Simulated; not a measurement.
# W: structure types compared

2 trial structures of W are relaxed, then compared.

Program: an electronic-structure code. Level of theory: DFT r2SCAN, scalar-relativistic, plane waves, PAW. These are calculated values, not measurements.

## 1. The structure to begin with

It takes space group I4/mmm (No. 139, tetragonal). The conventional cell has a = 2.793 Å, b = 2.793 Å, c = 4.249 Å, α = 90.00°, β = 90.00°, γ = 90.00°. W (site symmetry 4/mmm) is surrounded by 12 W at 2.79 to 2.90 Å.

As a file:

```xyz
1
Lattice="-1.3966 1.3966 2.1247 1.3966 -1.3966 2.1247 1.3966 1.3966 -2.1247" Properties=species:S:1:pos:R:3 pbc="T T T"
W     0.0000    0.0000    0.0000
```

This is candidate A: indium (bct) type (I4/mmm, No. 139).

## 2. Quick check of gap, pressure and forces (candidate A)

input.yaml reads:

```yaml
crystal:
  lattice:
    - [-1.3966122886, 1.3966122886, 2.1247418573]
    - [1.3966122886, -1.3966122886, 2.1247418573]
    - [1.3966122886, 1.3966122886, -2.1247418573]
  atoms:
    - { symbol: W, position: [0.0, 0.0, 0.0] }
basis:
  ecutwfc: 500
kpoints:
  mp_grid: { grid: [8, 8, 8] }
hamiltonian:
  xc: r2scan
scf:
  occupations: { method: gaussian, width: 0.1 }
  lower_state_search: "off"
output:
  forces: true
  stress: true
  eigenvalues: true
```

Log, cut to the lines that bear on the results:

```text
[...]
SCF converged after 6 iterations
Free energy (F): -10396.800528 eV
[...]
E sigma→0 (E₀):  -10396.797086 eV
Entropy (-TS):   -0.006885 eV (-6.885 meV/atom)
Fermi energy:    21.019671 eV
[...]
--- Forces (eV/Å), atoms counted from 1 ---
  atom   1  W     -0.00000000     0.00000000     0.00000000
[...]
--- Stress (GPa, compression-positive) ---
      -11.497498      -0.000000       0.000000
       -0.000000     -11.497498      -0.000000
        0.000000      -0.000000       3.109436
  P = ⅓ Tr σ = -6.6285 GPa (-66.285 kbar)
--- Band table (eV; the first three rows and the last of 59) ---
  k-point 0: bands = ["-54.6646", "-17.7132", "-17.6271", "-17.6271", "11.4828", "19.5888", "20.7413", "20.7413", "22.7748", "24.4245", "34.2400"]
[...]
```

It took 2.6 s on 1 thread of an Arm CPU, shared host; peak memory 0.32 GiB.

The probe gives pressure -6.6 GPa, largest force 0.00 eV/Å, gap on this mesh none (metal). With stress or forces this large, a rough relaxation on a coarse mesh goes ahead of the careful one.

## 3. A loose first relaxation (candidate A)

input.yaml: that of step 2 with these lines changed.

```diff
@@ -20 +20,6 @@
   eigenvalues: true
+relax:
+  adjacent_minimum: "off"
+  f_tol: 0.04
+  max_steps: 70
+  cell: { stress_tol: 0.4 }
```

Log:

```text
Warning: RAYON_NUM_THREADS=1 ignored (pool sized by the plan → 1); use --threads N
Engine: dft, aarch64-unknown-linux-gnu
Pseudopotentials: kind: paw
Pseudopotential: W, paw, valence charge 14, recommended cutoff 500 eV (meta_gga), W.paw
Functional definition: r2SCAN
  parameter k0 = 0.174
  parameter k1 = 0.065
  parameter a1 = 4.9479
  exchange = r2scan_x(k0 = k0, k1 = k1, a1 = a1)
  correlation = r2scan_c
Crystal: 1 atoms, lattice volume = 16.577 Å³
Basis set: ecut = 500 eV, 419 PW (Γ), exchange–correlation on 96×96×96 points (64 copies of the dense FFT grid, shifted against one another)
Bands: 11, of which v1, the nominal top of the filled ones, is band 7 counted from 1 (6 counted from 0)
Symmetry: 16 space group operations
Space group: I4/mmm (ITA 139), of the structure as read, at distance tolerance 2.5e-5 Å
k-points: 59 of 512
Non-local potential: W, projectors of the file, l = 0: 3, l = 1: 2, l = 2: 2, l = 3: 1
PAW form: soft (Blöchl's): semilocal exchange-correlation on the pseudo side does not see the compensation charge
PAW frozen core: W, regenerated for the run's functional (the file was generated under x = pbe(κ = 0.804, μ = 0.2195149727645171), c = pbe(β = 0.06672455060314922))
PAW one-centre angular grid: W, 590 points (default); XC on 160 Gauss nodes
Initial density: superposition of atomic densities (neutral atoms: chi_scale 0, normalization atom), corrected by the library's trained network
Initial wavefunctions: pseudopotential atomic-orbital guess
Functional: x = r2scan, c = r2scan; τ floored in thin density (d = 2e-4 eV/Å³)
SCF iter   1: F=-10396.798765 eV  HF=-10396.786718 eV  |F-HF|=1.20e-2  |Δ(HF+E_count)|=         —  Δρ=8.45e-3  dr2=5.28e-3  dr2_τ=4.19e-2  ethr=1.77e-3  ⟨swp⟩=5.0  Hψ=3824  notcnv=0
preconditioner: auto → none  [metal: Δε(μ)=0.015 eV  Ē_g=8.893 eV  σ=0.100 eV  W_gap=0.08  n_scr=0 (ndim 8)  ℏωp=22.3 eV  f_vac=0.000  D(μ)=1.44/eV (n_scr^D=14)]
SCF iter   2: F=-10396.800406 eV  HF=-10396.799708 eV  |F-HF|=6.98e-4  |Δ(HF+E_count)|=   1.30e-2  Δρ=4.57e-3  dr2=1.05e-3  dr2_τ=1.18e-4  ethr=3.77e-5  ⟨swp⟩=2.5  Hψ=1347  notcnv=0
SCF iter   3: F=-10396.800521 eV  HF=-10396.800493 eV  |F-HF|=2.80e-5  |Δ(HF+E_count)|=   7.85e-4  Δρ=1.03e-3  dr2=5.40e-5  dr2_τ=1.85e-5  ethr=7.51e-6  ⟨swp⟩=2.2  Hψ=830  notcnv=0
SCF iter   4: F=-10396.800528 eV  HF=-10396.800528 eV  |F-HF|=4.78e-8  |Δ(HF+E_count)|=   3.57e-5  Δρ=6.83e-5  dr2=4.14e-7  dr2_τ=3.82e-7  ethr=3.86e-7  ⟨swp⟩=2.7  Hψ=984  notcnv=0
iter 5 did not close the SCF: its close was put off for the readings that it lacked (scf_convergence_deferred on its scf_iter line)
SCF iter   5: F=-10396.800528 eV  HF=-10396.800528 eV  |F-HF|=2.86e-8  |Δ(HF+E_count)|=   1.69e-7  Δρ=2.02e-5  dr2=2.39e-8  dr2_τ=4.88e-9  ethr=2.96e-9  ⟨swp⟩=2.3  Hψ=1010  notcnv=0
SCF iter   6: F=-10396.800528 eV  HF=-10396.800528 eV  |F-HF|=5.46e-11  |Δ(HF+E_count)|=   3.42e-8  Δρ=1.41e-6  dr2=1.09e-10  dr2_τ=6.39e-11  ethr=1.70e-10  ⟨swp⟩=2.5  Hψ=2343  notcnv=0
SCF 1 converged in 6 iterations: F = -10396.800528 eV  dr2 = 1.09e-10
relax step   1: F+E_penalty+E_count = -10396.80052843 eV  Δ(F+E_penalty+E_count) = +0.000e0 eV  max|allowed force component| = 0.000e0 eV/Å  Δτ_max = 0.0000 Å  P = -6.629 GPa  Ω = 16.577 Å³  (6 SCF iters, dr2 threshold 1.00e-7 eV, accepted)
Crystal: 1 atoms, lattice volume = 15.428 Å³
Basis set: ecut = 500 eV, 403 PW (Γ), exchange–correlation on 96×96×96 points (64 copies of the dense FFT grid, shifted against one another)
Initial density: handed on by an earlier stage of this run
Initial wavefunctions: those handed on with the density
iter 1 solved again at ethr=3.66e-5 eV; its pass at ethr=3.10e-3 eV (dr2=5.13e-3 eV) is discarded
SCF iter   1: F=-10396.826455 eV  HF=-10396.697945 eV  |F-HF|=1.29e-1  |Δ(HF+E_count)|=         —  Δρ=8.21e-3  dr2=5.29e-3  dr2_τ=1.81e-1  ethr=3.66e-5  ⟨swp⟩=1.3  Hψ=5126  notcnv=0
preconditioner: auto → none  [metal: Δε(μ)=0.098 eV  Ē_g=9.644 eV  σ=0.100 eV  W_gap=0.49  n_scr=0 (ndim 8)  ℏωp=23.2 eV  f_vac=0.000  D(μ)=0.53/eV (n_scr^D=0)]
SCF iter   2: F=-10396.834406 eV  HF=-10396.833052 eV  |F-HF|=1.35e-3  |Δ(HF+E_count)|=   1.35e-1  Δρ=4.86e-3  dr2=1.17e-3  dr2_τ=2.40e-4  ethr=3.66e-5  ⟨swp⟩=2.0  Hψ=1287  notcnv=0
SCF iter   3: F=-10396.834575 eV  HF=-10396.834286 eV  |F-HF|=2.90e-4  |Δ(HF+E_count)|=   1.23e-3  Δρ=2.46e-3  dr2=2.98e-4  dr2_τ=3.05e-5  ethr=8.39e-6  ⟨swp⟩=2.0  Hψ=898  notcnv=0
SCF iter   4: F=-10396.834620 eV  HF=-10396.834622 eV  |F-HF|=1.47e-6  |Δ(HF+E_count)|=   3.36e-4  Δρ=1.18e-4  dr2=1.93e-6  dr2_τ=1.10e-6  ethr=2.13e-6  ⟨swp⟩=3.0  Hψ=1090  notcnv=0
SCF iter   5: F=-10396.834621 eV  HF=-10396.834621 eV  |F-HF|=4.39e-8  |Δ(HF+E_count)|=   8.31e-7  Δρ=2.92e-5  dr2=5.53e-8  dr2_τ=8.33e-9  ethr=7.14e-10  ⟨swp⟩=4.5  Hψ=3537  notcnv=0
SCF 2 converged in 5 iterations: F = -10396.834621 eV  dr2 = 5.53e-8
relax step   2: F+E_penalty+E_count = -10396.83462073 eV  Δ(F+E_penalty+E_count) = -3.409e-2 eV  max|allowed force component| = 0.000e0 eV/Å  Δτ_max = 0.0000 Å  P = +17.153 GPa  Ω = 15.428 Å³  energy of the carried Pulay correction = +6.383e-4 eV  (5 SCF iters, dr2 threshold 1.00e-7 eV, accepted)
Crystal: 1 atoms, lattice volume = 16.243 Å³
Basis set: ecut = 500 eV, 413 PW (Γ), exchange–correlation on 96×96×96 points (64 copies of the dense FFT grid, shifted against one another)
iter 1 solved again at ethr=5.63e-6 eV; its pass at ethr=3.10e-3 eV (dr2=7.88e-4 eV) is discarded
SCF iter   1: F=-10396.874189 eV  HF=-10396.815673 eV  |F-HF|=5.85e-2  |Δ(HF+E_count)|=         —  Δρ=2.94e-3  dr2=7.79e-4  dr2_τ=5.74e-2  ethr=5.63e-6  ⟨swp⟩=2.1  Hψ=5001  notcnv=0
preconditioner: auto → none  [metal: Δε(μ)=0.052 eV  Ē_g=9.125 eV  σ=0.100 eV  W_gap=0.28  n_scr=0 (ndim 8)  ℏωp=22.6 eV  f_vac=0.000  D(μ)=1.01/eV (n_scr^D=14)]
SCF iter   2: F=-10396.876393 eV  HF=-10396.876189 eV  |F-HF|=2.03e-4  |Δ(HF+E_count)|=   6.05e-2  Δρ=1.81e-3  dr2=1.92e-4  dr2_τ=3.54e-5  ethr=5.56e-6  ⟨swp⟩=2.3  Hψ=1316  notcnv=0
SCF iter   3: F=-10396.876418 eV  HF=-10396.876372 eV  |F-HF|=4.53e-5  |Δ(HF+E_count)|=   1.83e-4  Δρ=8.77e-4  dr2=4.38e-5  dr2_τ=6.82e-6  ethr=1.37e-6  ⟨swp⟩=2.2  Hψ=967  notcnv=0
SCF iter   4: F=-10396.876423 eV  HF=-10396.876423 eV  |F-HF|=3.56e-7  |Δ(HF+E_count)|=   5.08e-5  Δρ=9.68e-5  dr2=9.33e-7  dr2_τ=7.58e-7  ethr=3.13e-7  ⟨swp⟩=2.4  Hψ=1025  notcnv=0
SCF iter   5: F=-10396.876423 eV  HF=-10396.876423 eV  |F-HF|=1.70e-8  |Δ(HF+E_count)|=   7.75e-8  Δρ=1.57e-5  dr2=1.96e-8  dr2_τ=2.09e-9  ethr=7.14e-10  ⟨swp⟩=7.0  Hψ=3351  notcnv=0
SCF 3 converged in 5 iterations: F = -10396.876423 eV  dr2 = 1.96e-8
relax step   3: F+E_penalty+E_count = -10396.87642305 eV  Δ(F+E_penalty+E_count) = -4.180e-2 eV  max|allowed force component| = 0.000e0 eV/Å  Δτ_max = 0.0000 Å  P = -0.116 GPa  Ω = 16.243 Å³  energy of the carried Pulay correction = +1.720e-4 eV  (5 SCF iters, dr2 threshold 1.00e-7 eV, accepted)
iter 1 solved again at ethr=2.86e-7 eV; its pass at ethr=3.10e-3 eV (dr2=4.01e-5 eV) is discarded
SCF iter   1: F=-10396.876436 eV  HF=-10396.876186 eV  |F-HF|=2.51e-4  |Δ(HF+E_count)|=         —  Δρ=7.65e-4  dr2=6.54e-5  dr2_τ=3.97e-4  ethr=2.86e-7  ⟨swp⟩=2.8  Hψ=4621  notcnv=0
preconditioner: auto → none  [metal: Δε(μ)=0.017 eV  Ē_g=9.147 eV  σ=0.100 eV  W_gap=0.09  n_scr=0 (ndim 8)  ℏωp=22.6 eV  f_vac=0.000  D(μ)=0.99/eV (n_scr^D=14)]
SCF iter   2: F=-10396.876479 eV  HF=-10396.876474 eV  |F-HF|=4.85e-6  |Δ(HF+E_count)|=   2.88e-4  Δρ=3.55e-4  dr2=7.12e-6  dr2_τ=1.13e-6  ethr=2.86e-7  ⟨swp⟩=2.0  Hψ=988  notcnv=0
SCF iter   3: F=-10396.876479 eV  HF=-10396.876478 eV  |F-HF|=1.07e-6  |Δ(HF+E_count)|=   4.49e-6  Δρ=1.73e-4  dr2=1.66e-6  dr2_τ=9.04e-8  ethr=5.09e-8  ⟨swp⟩=1.0  Hψ=649  notcnv=0
SCF iter   4: F=-10396.876480 eV  HF=-10396.876480 eV  |F-HF|=1.13e-9  |Δ(HF+E_count)|=   1.30e-6  Δρ=4.39e-6  dr2=1.52e-9  dr2_τ=1.49e-10  ethr=7.14e-10  ⟨swp⟩=3.4  Hψ=2598  notcnv=0
SCF 4 converged in 4 iterations: F = -10396.876480 eV  dr2 = 1.52e-9
relax step   4: F+E_penalty+E_count = -10396.87647959 eV  Δ(F+E_penalty+E_count) = -5.654e-5 eV  max|allowed force component| = 0.000e0 eV/Å  Δτ_max = 0.0000 Å  P = -0.197 GPa  Ω = 16.243 Å³  energy of the carried Pulay correction = +1.728e-4 eV  (4 SCF iters, dr2 threshold 1.00e-7 eV, accepted)
Crystal: 1 atoms, lattice volume = 16.233 Å³
iter 1 solved again at ethr=4.93e-8 eV; its pass at ethr=3.10e-3 eV (dr2=6.90e-6 eV) is discarded
SCF iter   1: F=-10396.876528 eV  HF=-10396.876480 eV  |F-HF|=4.79e-5  |Δ(HF+E_count)|=         —  Δρ=3.13e-4  dr2=1.12e-5  dr2_τ=7.50e-5  ethr=4.93e-8  ⟨swp⟩=2.7  Hψ=4476  notcnv=0
preconditioner: auto → none  [metal: Δε(μ)=0.099 eV  Ē_g=9.158 eV  σ=0.100 eV  W_gap=0.43  n_scr=0 (ndim 8)  ℏωp=22.6 eV  f_vac=0.000  D(μ)=0.98/eV (n_scr^D=10)]
SCF iter   2: F=-10396.876535 eV  HF=-10396.876534 eV  |F-HF|=8.88e-7  |Δ(HF+E_count)|=   5.45e-5  Δρ=1.45e-4  dr2=1.17e-6  dr2_τ=2.06e-7  ethr=4.93e-8  ⟨swp⟩=2.0  Hψ=989  notcnv=0
SCF iter   3: F=-10396.876535 eV  HF=-10396.876535 eV  |F-HF|=1.98e-7  |Δ(HF+E_count)|=   8.16e-7  Δρ=7.22e-5  dr2=2.86e-7  dr2_τ=1.62e-8  ethr=8.35e-9  ⟨swp⟩=1.0  Hψ=649  notcnv=0
SCF iter   4: F=-10396.876535 eV  HF=-10396.876535 eV  |F-HF|=1.31e-10  |Δ(HF+E_count)|=   2.40e-7  Δρ=1.77e-6  dr2=2.66e-10  dr2_τ=2.75e-11  ethr=7.14e-10  ⟨swp⟩=5.7  Hψ=2962  notcnv=0
SCF 5 converged in 4 iterations: F = -10396.876535 eV  dr2 = 2.66e-10
relax step   5: F+E_penalty+E_count = -10396.87653513 eV  Δ(F+E_penalty+E_count) = -5.554e-5 eV  max|allowed force component| = 0.000e0 eV/Å  Δτ_max = 0.0000 Å  P = +0.012 GPa  Ω = 16.233 Å³  energy of the carried Pulay correction = +1.777e-4 eV  (4 SCF iters, dr2 threshold 1.00e-7 eV, accepted)
Initial wavefunctions: pseudopotential atomic-orbital guess (no wavefunctions were taken with the density)
iter 1 solved again at ethr=1.46e-8 eV; its pass at ethr=3.10e-3 eV (dr2=2.05e-6 eV) is discarded
SCF iter   1: F=-10396.876464 eV  HF=-10396.876461 eV  |F-HF|=2.50e-6  |Δ(HF+E_count)|=         —  Δρ=2.29e-4  dr2=8.77e-7  dr2_τ=1.09e-5  ethr=1.46e-8  ⟨swp⟩=3.2  Hψ=5561  notcnv=0
preconditioner: auto → none  [metal: Δε(μ)=0.101 eV  Ē_g=9.158 eV  σ=0.100 eV  W_gap=0.43  n_scr=0 (ndim 8)  ℏωp=22.6 eV  f_vac=0.000  D(μ)=0.98/eV (n_scr^D=14)]
SCF iter   2: F=-10396.876464 eV  HF=-10396.876463 eV  |F-HF|=4.98e-7  |Δ(HF+E_count)|=   2.06e-6  Δρ=1.12e-4  dr2=2.03e-7  dr2_τ=3.96e-7  ethr=6.27e-9  ⟨swp⟩=2.3  Hψ=979  notcnv=0
SCF iter   3: F=-10396.876464 eV  HF=-10396.876464 eV  |F-HF|=2.72e-9  |Δ(HF+E_count)|=   5.14e-7  Δρ=7.21e-6  dr2=2.86e-9  dr2_τ=1.62e-9  ethr=1.45e-9  ⟨swp⟩=2.7  Hψ=993  notcnv=0
SCF iter   4: F=-10396.876464 eV  HF=-10396.876464 eV  |F-HF|=4.66e-10  |Δ(HF+E_count)|=   2.81e-9  Δρ=2.39e-6  dr2=3.45e-10  dr2_τ=8.16e-11  ethr=4.57e-12  ⟨swp⟩=5.6  Hψ=2615  notcnv=0
SCF 6 converged in 4 iterations: F = -10396.876464 eV  dr2 = 3.45e-10
relax step   6: F+E_penalty+E_count = -10396.87646363 eV  Δ(F+E_penalty+E_count) = +7.150e-5 eV  max|allowed force component| = 0.000e0 eV/Å  Δτ_max = 0.0000 Å  P = +0.009 GPa  Ω = 16.233 Å³  stress off target by 1.02e-2 GPa  SCF on the basis re-selected at this cell (its energy is not comparable with the rows above)  (4 SCF iters)
basis re-selected at this cell: Δ(F+E_penalty+E_count) = +7.150e-5 eV, ΔP = -0.003 GPa vs the last step (what re-selecting the basis moved, of the pressure what is left beyond the Pulay correction that the steps carried, after the strain that the cell walked since its last selection, with what the two solves' SCF thresholds leave and, on support functions, any second-order correction that the steps lacked; it is no measure of the basis error at this ecutwfc). This SCF's stress stands 1.02e-2 GPa from its target on what of the cell is left free (relax.cell.stress_tol is 4.00e-1 GPa) and its largest allowed force component is 0.00e0 eV/Å (relax.f_tol is 4.00e-2 eV/Å): within both
SCF converged after 4 iterations
Free energy (F): -10396.876464 eV
Harris-Foulkes:  -10396.876464 eV  (|F-HF|=4.66e-10)
Internal energy: -10396.871563 eV  (E = F + TS)
E sigma→0 (E₀):  -10396.874013 eV
Entropy (-TS):   -0.004901 eV (-4.901 meV/atom)
Fermi energy:    21.893417 eV
--- Per-component energies (eV) ---
  E_band       = -103.429629
  E_kinetic    = 450.207789
  E_local      = -619.593921  (includes V_loc(G=0)·N_el)
  E_nonlocal   = 1.332031
  E_hartree    = 221.940361
  E_xc         = -248.773246
  E_vxc        = -259.525566  (∫ρ·V_xc dr)
  E_paw        = -8593.142845  (= ΣΔE_a)
  E_vpaw       = -133.136940  (= ΣTr[D̂ρ^β])
  E_aug_tail   = -0.000048  (compensation charges beyond the density's cutoff)
  E_vtau       = 13.406282  (kinetic-family band-sum trace: ∫τ·v_τ [+ j·A + Jᵃ·Aᵃ] dr)
  E_ewald      = -1608.253736
  E_core_change = -0.587949  (= ΣΔE_core)
  E_smearing   = -0.004901  (= −TS)
  E_closure    = 0.000000  (closes the sum)
  Σ components = -10396.876464   (vs F -10396.876464, Δ=0.00e0)
--- Forces (eV/Å), atoms counted from 1 ---
  atom   1  W     -0.00000000    -0.00000000    -0.00000000
  max |Σ_I F_I| component: 4.16e-32 eV/Å
--- Stress (GPa, compression-positive) ---
        0.007779       0.000000       0.000000
        0.000000       0.007779       0.000000
        0.000000      -0.000000       0.010244
  P = ⅓ Tr σ = 0.0086 GPa (0.086 kbar)
--- Band table (eV; the first three rows and the last of 59) ---
  k-point 0: bands = ["-54.1525", "-17.2397", "-17.0201", "-17.0201", "11.9006", "19.1960", "21.8903", "21.8903", "22.0827", "25.9165", "35.1302"]
  k-point 1: bands = ["-54.1211", "-17.2791", "-17.2409", "-17.1539", "12.9484", "20.0240", "20.7532", "22.0685", "22.4648", "24.7753", "37.2316"]
  k-point 2: bands = ["-54.0453", "-17.7294", "-17.4674", "-17.3747", "15.3257", "18.7401", "22.1089", "22.3899", "22.8505", "24.2425", "38.8559"]
  k-point 58: bands = ["-54.0463", "-18.2750", "-17.2706", "-17.2706", "15.4259", "16.6592", "22.4110", "27.2193", "27.2674", "27.2674", "32.7557"]
--- Relaxed structure (5 steps of the walk, 5 accepted, 1 SCFs on fresh bases) ---
  F+E_penalty+E_count = -10396.87646363 eV   max|allowed force component| = 0.000e0 eV/Å   (the final SCF, on the basis selected at the relaxed cell)
  cell:  # Å, volume = 16.2333 Å³
    - [-1.3456294987943969, 1.3456294987943969, 2.2412846843825722]
    - [1.3456294987943969, -1.3456294987943969, 2.2412846843825722]
    - [1.3456294987943969, 1.3456294987943969, -2.2412846843825722]
  atoms:
    - { symbol: W, position: [0.0, 0.0, 0.0] }
```

Wall time 15 s (1 thread of an Arm CPU, shared host); peak memory 0.33 GiB.

Relaxation path:

```csv
step,energy from step 1 (eV/cell),largest force component (eV/Å),pressure (GPa),volume (Å³)
1,0.0000,0.0000,-6.63,16.58
2,-0.0341,0.0000,17.15,15.43
3,-0.0759,0.0000,-0.12,16.24
4,-0.0760,0.0000,-0.20,16.24
5,-0.0760,0.0000,0.01,16.23
6,-0.0759,0.0000,0.01,16.23
```

Step 1 is the start. Step 6 repeats the geometry before it on a plane-wave basis chosen anew for that cell, so its energy need not be comparable with the rows above.

Lengths and angles in the start's conventional setting:

|  | before | after | change |
| --- | --- | --- | --- |
| a (Å) | 2.793 | 2.691 | -3.7 % |
| b (Å) | 2.793 | 2.691 | -3.7 % |
| c (Å) | 4.249 | 4.483 | +5.5 % |
| volume (Å³/atom) | 16.58 | 16.23 | -2.1 % |
| shortest distance (Å) | 2.793 | 2.691 | -3.7 % |
| space group (0.01 Å) | I4/mmm | I4/mmm | same |

The run keeps the 16 symmetry operations of the start, so it could not have lowered the symmetry.

[end of part 1 of 4]
